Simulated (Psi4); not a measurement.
# GeNH4Cl (SMILES [NH2][GeH2][Cl]): MP2/cc-pVDZ

What is the vertical ionisation energy of GeNH4Cl at MP2/cc-pVDZ? 

The calculation is run with Psi4 1.11.

3 further runs of the same task are left out: 3 set aside as unsound or not needed. Runs told in other sessions of the task aren't counted.

### Step 1. The system as given

GeNH4Cl: 7 atoms, total charge 0, spin state singlet. As SMILES, `[NH2][GeH2][Cl]`. The coordinates come from a PBE0-D4/def2-TZVP relaxation. This is one conformer, not always the lowest.

Bond lengths: N1–Ge2 1.818 Å, Ge2–Cl3 2.176 Å, N1–H4 1.010 Å, N1–H5 1.010 Å, Ge2–H6 1.530 Å, Ge2–H7 1.530 Å. Angles: N1–Ge2–Cl3 112.8°, N1–Ge2–H6 108.7°, N1–Ge2–H7 108.7°, Cl3–Ge2–H6 105.8°, Cl3–Ge2–H7 105.8°, Ge2–N1–H4 115.0°, Ge2–N1–H5 115.0°, H6–Ge2–H7 115.1°, H4–N1–H5 109.1°.

### Step 2. The energy at MP2/cc-pVDZ

The input, clgeh4n.json:

```json
{
  "schema_name": "qcschema_input",
  "schema_version": 1,
  "molecule": {
    "schema_name": "qcschema_molecule",
    "schema_version": 2,
    "symbols": ["N", "Ge", "Cl", "H", "H", "H", "H"],
    "geometry": [-1.49836384, 0.97415382, -1.36570507, 1.09585218, 0.0062361, 0.66745127, 0.74549696, -3.8826313, 1.95492168, -3.21423517, 0.99550772, -0.52836742, -1.62308577, 0.02777897, -3.01921543, 1.05692382, 1.63442413, 3.05606509, 3.55306306, 0.11584021, -0.85151059],
    "molecular_charge": 0,
    "molecular_multiplicity": 1,
    "fix_symmetry": "c1"
  },
  "driver": "energy",
  "model": {
    "method": "mp2",
    "basis": "cc-pVDZ"
  },
  "keywords": {
    "puream": true,
    "e_convergence": 1e-09,
    "d_convergence": 1e-08,
    "scf_type": "pk",
    "num_frozen_docc": 15,
    "mp2_type": "conv"
  }
}
```

Run with:

```console
$ psi4 --qcschema clgeh4n.json -n 1 --memory 2200MB
```

stdout:

```text
[...]
  Running in c1 symmetry.
[...]
  Nuclear repulsion =  274.823479614782116
[...]
  Multiplicity = 1
[...]
  Nalpha       = 30
  Nbeta        = 30
[...]
    Number of basis functions: 79
[...]
   @RHF iter   1: -2591.12254821703573   -3.91354e+00   1.35872e-02 DIIS/ADIIS
[...]
   @RHF iter  12: -2591.67494757345685   -1.36424e-12   2.66562e-09 DIIS
[...]
    Orbital Energies [Eh]
    ---------------------
    Doubly Occupied:
       1A   -405.329035     2A   -104.805436     3A    -52.229738
       4A    -46.319311     5A    -46.318339     6A    -46.318331
       7A    -15.562039     8A    -10.533300     9A     -8.000310
      10A     -7.997868    11A     -7.997834    12A     -7.250679
      13A     -5.227426    14A     -5.224910    15A     -5.224312
      16A     -1.697113    17A     -1.695902    18A     -1.692349
      19A     -1.688956    20A     -1.688859    21A     -1.143394
      22A     -1.067685    23A     -0.731752    24A     -0.662410
      25A     -0.549785    26A     -0.511759    27A     -0.509508
      28A     -0.450104    29A     -0.435081    30A     -0.416412
[...]
  @RHF Final Energy: -2591.67494757345685
   => Energetics <=
    Nuclear Repulsion Energy =            274.8234796147821157
    One-Electron Energy =               -4154.4369814191577461
    Two-Electron Energy =                1287.9385542309187258
    Total Energy =                      -2591.6749475734568477
[...]
 Multipole Moments:
 ------------------------------------------------------------------------------------
     Multipole            Electronic (a.u.)      Nuclear  (a.u.)        Total (a.u.)
 ------------------------------------------------------------------------------------
 L = 1.  Multiply by 2.5417464519 to convert [e a0] to [Debye]
 Dipole X            :          3.3170832           -3.5654866           -0.2484033
 Dipole Y            :          0.6101749           -0.0182592            0.5919157
 Dipole Z            :          1.8813045           -2.2701227           -0.3888181
 Magnitude           :                                                    0.7504985
[...]
	SCS-MP2 Total Energy (a.u.)        : -2592.09363795128775
	SOS-MP2 Total Energy (a.u.)        : -2592.05849214895079
	SCSN-MP2 Total Energy (a.u.)       : -2591.86051740979656
[...]
	SOS-PI-MP2 Total Energy (a.u.)     : -2592.12241624486660
[...]
	MP2 Total Energy (a.u.)            : -2592.10000546004676
[...]
```

The result, in JSON:

```text
{
 "driver": "energy",
 "model": {
  "method": "mp2",
  "basis": "cc-pVDZ"
 },
 "success": true,
 "return_result": -2592.1000054600468,
 "properties": {
  "calcinfo_nbasis": 79,
  "calcinfo_nmo": 79,
  "calcinfo_nalpha": 30,
  "calcinfo_nbeta": 30,
  "calcinfo_natom": 7,
  "nuclear_repulsion_energy": 274.8234796147821,
  "return_energy": -2592.1000054600468,
  "scf_one_electron_energy": -4154.436981419158,
  "scf_two_electron_energy": 1287.9385542309187,
  "scf_dipole_moment": [-0.24840333285373628, 0.591915685228583, -0.388818125032236],
  "scf_total_energy": -2591.674947573457,
  "scf_iterations": 12,
  "mp2_same_spin_correlation_energy": -0.1054374070113888,
  "mp2_opposite_spin_correlation_energy": -0.31962047957838785,
  "mp2_singles_energy": 0.0,
  "mp2_doubles_energy": -0.42505788658977667,
  "mp2_correlation_energy": -0.4250578865899115,
  "mp2_total_energy": -2592.1000054600468
 }
}
```

It took 20 s on 1 thread of Intel Xeon 6975P-C (Granite Rapids), shared host; peak memory 0.46 GiB.

### Step 3. The doublet cation

The input, clgeh4n.xyz:

```xyz
7
ClGeH4N
N     -0.792900     0.515500    -0.722700
Ge     0.579900     0.003300     0.353200
Cl     0.394500    -2.054600     1.034500
H     -1.700900     0.526800    -0.279600
H     -0.858900     0.014700    -1.597700
H      0.559300     0.864900     1.617200
H      1.880200     0.061300    -0.450600
```

The input, clgeh4n.py:

```python
import psi4

psi4.set_memory('2200 MB')
psi4.set_num_threads(1)
psi4.set_output_file('clgeh4n.out', False)

with open('clgeh4n.xyz') as f:
    atoms = ''.join(f.readlines()[2:])
m = psi4.geometry('1 2\n' + atoms + 'symmetry c1\nno_reorient\nno_com')

options = {'basis': 'cc-pVDZ', 'reference': 'uhf', 'puream': True, 'e_convergence': 1e-09, 'd_convergence': 1e-08, 'scf_type': 'pk', 'num_frozen_docc': 15, 'mp2_type': 'conv', 'maxiter': 100}
psi4.set_options(options)

E, wfn = psi4.energy('mp2', return_wfn=True)
print(f'mp2 energy: {E:.10f} Eh')
```

Run with:

```console
$ python clgeh4n.py
```

clgeh4n.out:

```text
[...]
  Running in c1 symmetry.
[...]
  Nuclear repulsion =  274.823479780225682
[...]
  Multiplicity = 2
[...]
  Nalpha       = 30
  Nbeta        = 29
[...]
    Number of basis functions: 79
[...]
   @UHF iter   1: -2590.78083332156120   -3.57183e+00   1.35303e-02 DIIS/ADIIS
[...]
   @UHF iter  18: -2591.34412551604919   -3.63798e-12   5.71767e-09 DIIS
[...]
   @S^2 Observed:                7.625466710E-01
[...]
    Orbital Energies [Eh]
    ---------------------
    Alpha Occupied:
       1A   -405.554307     2A   -105.010110     3A    -52.455991
       4A    -46.545210     5A    -46.544941     6A    -46.543981
       7A    -15.968705     8A    -10.736205     9A     -8.204928
      10A     -8.200252    11A     -8.199809    12A     -7.477423
      13A     -5.454930    14A     -5.452063    15A     -5.449056
      16A     -1.928303    17A     -1.922817    18A     -1.917313
      19A     -1.914631    20A     -1.914315    21A     -1.548699
      22A     -1.267931    23A     -1.025594    24A     -1.014856
      25A     -0.915476    26A     -0.825450    27A     -0.711456
      28A     -0.689461    29A     -0.641394    30A     -0.625251
    Alpha Virtual:
[...]
  @UHF Final Energy: -2591.34412551604919
   => Energetics <=
    Nuclear Repulsion Energy =            274.8234797802256821
    One-Electron Energy =               -4140.1709203571199396
    Two-Electron Energy =                1274.0033150608446704
    Total Energy =                      -2591.3441255160496439
  UHF NO Occupations:
  HONO-2 :   28  A 1.9980208
  HONO-1 :   29  A 1.9974606
  HONO-0 :   30  A 1.0000000
  LUNO+0 :   31  A 0.0025394
  LUNO+1 :   32  A 0.0019792
[...]
 Multipole Moments:
 ------------------------------------------------------------------------------------
     Multipole            Electronic (a.u.)      Nuclear  (a.u.)        Total (a.u.)
 ------------------------------------------------------------------------------------
 L = 1.  Multiply by 2.5417464519 to convert [e a0] to [Debye]
 Dipole X            :        -37.9706682           37.0248371           -0.9458311
 Dipole Y            :         57.0108600          -56.2125492            0.7983108
 Dipole Z            :        -44.6336518           43.6891452           -0.9445066
 Magnitude           :                                                    1.5569166
[...]
	SCS-MP2 Total Energy (a.u.)        : -2591.72163728631176
	SOS-MP2 Total Energy (a.u.)        : -2591.69093422925653
	SCSN-MP2 Total Energy (a.u.)       : -2591.50623765730143
[...]
	SOS-PI-MP2 Total Energy (a.u.)     : -2591.74873568145767
[...]
	MP2 Total Energy (a.u.)            : -2591.72524194822154
[...]
```

The script printed:

```text
mp2 energy: -2591.7252419482 Eh
```

Wall time 19 s (1 thread of Intel Xeon 6975P-C (Granite Rapids), shared host); peak memory 0.46 GiB.

### Step 4. Summary of results

At MP2/cc-pVDZ, 15 core orbitals frozen:

```
                                                                  quantity           value
                                             singlet GeNH4Cl: total energy  -2592.10001 Eh
                      singlet GeNH4Cl: HOMO energy (Hartree–Fock orbitals)       -11.33 eV
                      singlet GeNH4Cl: LUMO energy (Hartree–Fock orbitals)         4.08 eV
                    singlet GeNH4Cl: HOMO–LUMO gap (Hartree–Fock orbitals)        15.41 eV
             singlet GeNH4Cl: correlation energy (15 core orbitals frozen)      -425.1 mEh
                                              doublet cation: total energy  -2591.72524 Eh
doublet cation: HOMO energy (Hartree–Fock orbitals) (highest over α and β)       -16.97 eV
 doublet cation: LUMO energy (Hartree–Fock orbitals) (lowest over α and β)        -7.00 eV
              doublet cation: correlation energy (15 core orbitals frozen)      -381.1 mEh
                         doublet cation: ⟨S²⟩ of the reference determinant           0.763
                        vertical ionisation energy (to the doublet cation)       10.198 eV
```

**Reading.** Removing an electron at fixed nuclei costs 10.20 eV (984 kJ/mol).
